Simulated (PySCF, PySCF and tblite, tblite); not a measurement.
# C3H8BClN2: a path driven as rotation about a bond, and NMR exchange

Aim: the barrier and rate of rotation about a bond in C3H8BClN2 (`C=CN(C)B(N)Cl`), and what it does to NMR lines.

Computed with tblite 0.8.0 (tight binding) and PySCF 2.14.0 (DFT, with response routines of our own); each step states its level. Atoms count from 0 throughout.

### 1 The starting structure

15 atoms, charge 0, multiplicity 1; geometry from: force field or distance geometry start.

Bonds of the start (Å): B4–Cl6 1.84, B4–N5 1.53, C0–C1 1.35, C0–H7 1.09, C0–H8 1.08, C1–H9 1.07, C1–N2 1.44, C3–H10 1.12, C3–H11 1.11, C3–H12 1.10, N2–B4 1.55, N2–C3 1.45, N5–H13 1.05, N5–H14 1.05.

### 2 GFN2-xTB relaxation, start minimum

The job: settings as JSON, then the geometry in Å.

```
{"job": {"xc": "GFN2-xTB", "basis": "xTB", "kind": "relax"}, "charge": 0, "multiplicity": 1}
C      2.019500     0.802200     0.363200
C      0.739600     0.862900    -0.061400
N     -0.084700    -0.315600    -0.148200
C      0.483200    -1.648200    -0.279300
B     -1.624800    -0.155100    -0.033000
N     -2.271100     1.223100     0.077100
Cl    -2.728700    -1.630800     0.039600
H      2.598900     1.719800     0.437100
H      2.482100    -0.126900     0.664100
H      0.332600     1.832200    -0.283000
H      0.662800    -2.078100     0.738800
H     -0.193800    -2.336700    -0.834000
H      1.434100    -1.620300    -0.826200
H     -2.013200     1.765300    -0.780300
H     -1.840900     1.714100     0.903700
```

Run with:

```bash
OMP_NUM_THREADS=1 python ens_run.py task.json out
```

The driver reads the study from task.json and runs its stages one after another.

Standard output:

```text
step      E/eV     max force
  0    -602.59008    3.480
  1    -602.92324    1.633
  2    -603.10841    2.030
  3    -603.20675    1.304
  4    -603.27356    0.640
  5    -603.29426    0.398
  6    -603.32156    0.424
  7    -603.32958    0.376
  8    -603.33610    0.160
  9    -603.33854    0.138
 10    -603.34120    0.158
 11    -603.34362    0.154
 12    -603.34569    0.102
 13    -603.34743    0.105
 14    -603.34950    0.141
 15    -603.35203    0.169
 16    -603.35494    0.160
 17    -603.35834    0.182
 18    -603.36337    0.207
 19    -603.37368    0.379
 20    -603.39038    0.971
 21    -603.42066    0.677
 22    -603.47376    1.196
 23    -603.56245    1.686
 24    -603.54201    2.222
 25    -603.63737    0.685
 26    -603.67478    1.330
 27    -603.73365    1.246
 28    -603.78986    0.699
 29    -603.81628    0.849
 30    -603.83042    0.786
 31    -603.84969    0.370
 32    -603.87770    0.517
 33    -603.91319    0.595
 34    -603.93258    0.305
 35    -603.94548    0.188
 36    -603.95114    0.260
 37    -603.95550    0.181
 38    -603.96059    0.283
 39    -603.96540    0.232
 40    -603.96840    0.136
 41    -603.97009    0.127
 42    -603.97290    0.130
 43    -603.97554    0.161
 44    -603.97772    0.117
 45    -603.97898    0.089
 46    -603.97992    0.080
 47    -603.98096    0.085
 48    -603.98228    0.106
 49    -603.98326    0.064
 50    -603.98384    0.077
 51    -603.98435    0.089
 52    -603.98505    0.100
 53    -603.98589    0.101
 54    -603.98669    0.074
 55    -603.98745    0.065
 56    -603.98826    0.082
 57    -603.98911    0.081
 58    -603.98984    0.059
 59    -603.99040    0.073
 60    -603.99093    0.072
 61    -603.99154    0.068
 62    -603.99221    0.082
 63    -603.99282    0.085
 64    -603.99334    0.071
 65    -603.99386    0.060
 66    -603.99448    0.103
 67    -603.99510    0.072
 68    -603.99564    0.064
 69    -603.99599    0.042
 70    -603.99636    0.062
 71    -603.99669    0.067
 72    -603.99698    0.062
 73    -603.99716    0.049
 74    -603.99732    0.037
 75    -603.99748    0.024
 76    -603.99760    0.022
 77    -603.99768    0.024
 78    -603.99776    0.025
 79    -603.99783    0.020
 80    -603.99788    0.018
 81    -603.99792    0.013
 82    -603.99796    0.015
 83    -603.99802    0.021
 84    -603.99809    0.023
 85    -603.99817    0.020
 86    -603.99826    0.021
 87    -603.99836    0.028
 88    -603.99846    0.030
 89    -603.99853    0.023
 90    -603.99858    0.015
 91    -603.99862    0.018
 92    -603.99866    0.022
 93    -603.99873    0.025
 94    -603.99880    0.021
 95    -603.99887    0.017
 96    -603.99893    0.016
 97    -603.99899    0.015
 98    -603.99905    0.020
 99    -603.99912    0.022
100    -603.99918    0.020
101    -603.99921    0.015
102    -603.99924    0.014
103    -603.99927    0.012
104    -603.99929    0.016
105    -603.99932    0.016
106    -603.99934    0.012
107    -603.99937    0.013
108    -603.99939    0.011
109    -603.99942    0.012
110    -603.99944    0.011
111    -603.99947    0.010
112    -603.99948    0.011
113    -603.99950    0.011
114    -603.99953    0.013
115    -603.99956    0.015
116    -603.99959    0.016
117    -603.99962    0.014
118    -603.99965    0.016
119    -603.99968    0.016
120    -603.99970    0.014
121    -603.99972    0.013
122    -603.99974    0.011
123    -603.99976    0.014
124    -603.99979    0.015
125    -603.99981    0.015
126    -603.99985    0.019
127    -603.99990    0.021
128    -603.99997    0.022
129    -604.00004    0.020
130    -604.00009    0.016
131    -604.00012    0.012
132    -604.00014    0.011
133    -604.00016    0.009
134    -604.00018    0.008
135    -604.00019    0.007
136    -604.00020    0.007
137    -604.00020    0.006
138    -604.00021    0.008
139    -604.00022    0.005
140    -604.00022    0.003
141    -604.00022    0.002
```

The energy fell by 1.410 eV, and the atoms moved 0.53 Å (root mean square).

### 3 Relaxed scan, rotation

The job: settings as JSON, then the geometry in Å.

```
{"job": {"xc": "GFN2-xTB", "basis": "xTB", "coordinate": [["t", [2, 4, 5, 13], 0.25], ["t", [2, 4, 5, 14], 0.25], ["t", [6, 4, 5, 13], 0.25], ["t", [6, 4, 5, 14], 0.25]], "kind": "drive"}, "charge": 0, "multiplicity": 1}
C      2.115968     0.654577     0.359995
C      0.800556     0.761789     0.209847
N     -0.097577    -0.262834    -0.051894
C      0.485959    -1.586624    -0.171691
B     -1.491757    -0.028427    -0.192861
N     -2.111848     1.220058    -0.089184
Cl    -2.565031    -1.378114    -0.524324
H      2.703090     1.531795     0.561022
H      2.655175    -0.271392     0.293893
H      0.339725     1.734893     0.293171
H      0.990954    -1.860357     0.757527
H     -0.294649    -2.313613    -0.376473
H      1.211567    -1.604910    -0.988138
H     -3.104748     1.324195    -0.199184
H     -1.641797     2.086954     0.096383
```

Standard output:

```text
point  coordinate     E/eV
  0    104.400     -603.96812
  1    119.000     -603.89044
  2    133.800     -603.76489
  3    148.900     -603.63230
  4    164.400     -603.53573
  5    180.000     -603.50011
  6    195.500     -603.53219
  7    211.000     -603.63248
  8    226.100     -603.76327
  9    240.900     -603.88804
 10    255.400     -603.97104
 11    269.900     -603.99912
```

The highest point is number 5, 10.8 kcal/mol above the first.

### 4 Nudged elastic band, leg 1

The job, as its differences from that of step 3:

```diff
@@ -1,2 +1,2 @@
-{"job": {"xc": "GFN2-xTB", "basis": "xTB", "coordinate": [["t", [2, 4, 5, 13], 0.25], ["t", [2, 4, 5, 14], 0.25], ["t", [6, 4, 5, 13], 0.25], ["t", [6, 4, 5, 14], 0.25]], "kind": "drive"}, "charge": 0, "multiplicity": 1}
+{"job": {"xc": "GFN2-xTB", "basis": "xTB", "kind": "neb"}, "charge": 0, "multiplicity": 1}
 C      2.115968     0.654577     0.359995
```

Standard output:

```text
image   E - E0 / eV
  0       0.0000
  1       0.1028
  2       0.3951
  3       0.5008
  4       0.2582
  5       0.0366
  6       0.0000
```

The highest point is number 3, 11.5 kcal/mol above the first.

### 5 Saddle search, leg 1

The job: settings as JSON, then the geometry in Å.

```
{"job": {"xc": "GFN2-xTB", "basis": "xTB", "kind": "saddle"}, "charge": 0, "multiplicity": 1}
C      2.111548     0.638547     0.451267
C      0.797566     0.744730     0.313936
N     -0.087771    -0.275937    -0.036929
C      0.491706    -1.597484    -0.189237
B     -1.439694     0.021376    -0.244493
N     -1.944014     1.376067    -0.088535
Cl    -2.525136    -1.284989    -0.748368
H      2.690808     1.500828     0.725183
H      2.660690    -0.272687     0.301402
H      0.290666     1.684800     0.470113
H      1.014146    -1.874534     0.727848
H     -0.294736    -2.320907    -0.386273
H      1.200136    -1.612388    -1.020478
H     -2.615413     1.511216     0.654399
H     -2.350504     1.761363    -0.929834
```

Standard output:

```text
step      E/eV     max force
  0    -603.49944   0.0377
  1    -603.50171   0.0726
  2    -603.50089   0.0198
  3    -603.50192   0.0346
  4    -603.50207   0.0087
  5    -603.50208   0.0045
  6    -603.50208   0.0000
lowest wavenumbers (cm-1): -391.5 76.8 135.3 192.1 225.9 278.8
```

Point group Cs; 1 imaginary mode, 392i cm⁻¹, carried by H13, H14. Steps downhill from it reached both ends.

### 6 Saddle search, other pyramid

The job: settings as JSON, then the geometry in Å.

```
{"job": {"xc": "GFN2-xTB", "basis": "xTB", "kind": "saddle"}, "charge": 0, "multiplicity": 1}
C      2.112662     0.632614     0.470092
C      0.807369     0.752970     0.273068
N     -0.082798    -0.268727    -0.063004
C      0.494588    -1.592105    -0.207970
B     -1.441119     0.021350    -0.237902
N     -1.949300     1.374311    -0.075916
Cl    -2.542298    -1.298762    -0.663914
H      2.694785     1.498776     0.726053
H      2.652011    -0.293525     0.391345
H      0.312676     1.707965     0.364583
H      0.960640    -1.901400     0.729620
H     -0.283789    -2.304077    -0.468684
H      1.250179    -1.586047    -0.995998
H     -1.567939     2.048131    -0.725536
H     -1.832451     1.760034     0.850928
```

Standard output:

```text
step      E/eV     max force
  0    -603.34821   0.5453
  1    -603.39674   0.1300
  2    -603.40413   0.0978
  3    -603.40468   0.0297
  4    -603.40475   0.0311
  5    -603.40476   0.0061
  6    -603.40477   0.0000
lowest wavenumbers (cm-1): -457.5 77.6 118.8 197.3 229.7 279.2
```

Point group Cs; 1 imaginary mode, 458i cm⁻¹, carried by H13, H14. Steps downhill from it reached both ends.

### 7 Shieldings, start: PBE0/pcSseg-1

The job: settings as JSON, then the geometry in Å.

```
{"job": {"kind": "nmr", "xc": "PBE0", "basis": "pcSseg-1", "pop": false}, "charge": 0, "multiplicity": 1}
C      2.115968     0.654577     0.359995
C      0.800556     0.761789     0.209847
N     -0.097577    -0.262834    -0.051894
C      0.485959    -1.586624    -0.171691
B     -1.491757    -0.028427    -0.192861
N     -2.111848     1.220058    -0.089184
Cl    -2.565031    -1.378114    -0.524324
H      2.703090     1.531795     0.561022
H      2.655175    -0.271392     0.293893
H      0.339725     1.734893     0.293171
H      0.990954    -1.860357     0.757527
H     -0.294649    -2.313613    -0.376473
H      1.211567    -1.604910    -0.988138
H     -3.104748     1.324195    -0.199184
H     -1.641797     2.086954     0.096383
```

Standard output:

```text
coarse grid: 13056 points
cycle   1  E = -713.2008599021  dE =  9.269e-01  |g| = 4.705e-01  |ddm| = 3.364e+00
cycle   2  E = -713.1886589858  dE =  1.220e-02  |g| = 5.405e-01  |ddm| = 7.519e-01
cycle   3  E = -713.2531183865  dE = -6.446e-02  |g| = 9.458e-02  |ddm| = 4.015e-01
cycle   4  E = -713.2550768586  dE = -1.958e-03  |g| = 3.766e-02  |ddm| = 1.078e-01
cycle   5  E = -713.2553772205  dE = -3.004e-04  |g| = 1.174e-02  |ddm| = 3.387e-02
cycle   6  E = -713.2554063144  dE = -2.909e-05  |g| = 2.135e-03  |ddm| = 9.766e-03
cycle   7  E = -713.2554070510  dE = -7.366e-07  |g| = 7.750e-04  |ddm| = 1.878e-03
final grid: 121544 points
cycle   8  E = -713.2893819426  dE = -4.207e-05  |g| = 8.894e-03  |ddm| = 2.640e-02
cycle   9  E = -713.2893767384  dE =  5.204e-06  |g| = 1.009e-02  |ddm| = 1.426e-02
cycle  10  E = -713.2894002991  dE = -2.356e-05  |g| = 1.202e-03  |ddm| = 7.667e-03
cycle  11  E = -713.2894005560  dE = -2.569e-07  |g| = 4.139e-04  |ddm| = 1.087e-03
cycle  12  E = -713.2894005927  dE = -3.670e-08  |g| = 1.137e-04  |ddm| = 3.669e-04
cycle  13  E = -713.2894005956  dE = -2.983e-09  |g| = 3.093e-05  |ddm| = 1.182e-04
cycle  14  E = -713.2894005959  dE = -2.208e-10  |g| = 7.691e-06  |ddm| = 2.629e-05
converged SCF energy = -713.2894005959

GIAO shielding tensors (ppm)
atom      isotropic    diamagn.    paramagn.     s11        s22        s33       span
  0 C       94.879     255.174    -160.295      9.448    102.260    172.929    163.481
  1 C       44.496     253.119    -208.623    -68.045     62.056    139.479    207.524
  2 N      147.388     327.672    -180.284     60.252    167.375    214.538    154.287
  3 C      152.041     246.054     -94.013    131.511    145.128    179.485     47.974
  4 B       75.700     194.590    -118.890     53.723     82.423     90.954     37.231
  5 N      197.028     317.240    -120.211    148.310    206.751    236.024     87.713
  6 Cl     896.852    1149.376    -252.524    788.612    932.932    969.013    180.402
  7 H       27.418      29.581      -2.163     25.231     25.968     31.056      5.825
  8 H       27.512      32.212      -4.700     24.928     25.099     32.509      7.581
  9 H       25.131      33.987      -8.856     20.403     24.128     30.861     10.458
 10 H       29.155      30.314      -1.160     25.594     26.238     35.632     10.038
 11 H       27.570      30.203      -2.632     20.735     29.945     32.031     11.296
 12 H       29.155      30.312      -1.156     25.594     26.243     35.628     10.034
 13 H       28.759      29.684      -0.925     21.743     27.338     37.194     15.451
 14 H       28.887      32.642      -3.755     21.166     27.194     38.302     17.136
```

Run time: 16 s. Hardware: 1 thread of INTEL XEON PLATINUM 8581C at 2.10GHz, shared host; peak memory 0.76 GiB.

Key values: HOMO -6.31 eV, LUMO 0.50 eV; dipole 1.70 D.

(Part 1 of 2 ends here.)

Hardware for the timed runs behind this: one thread of Intel Xeon Platinum 8581C. The machines were shared with other jobs.
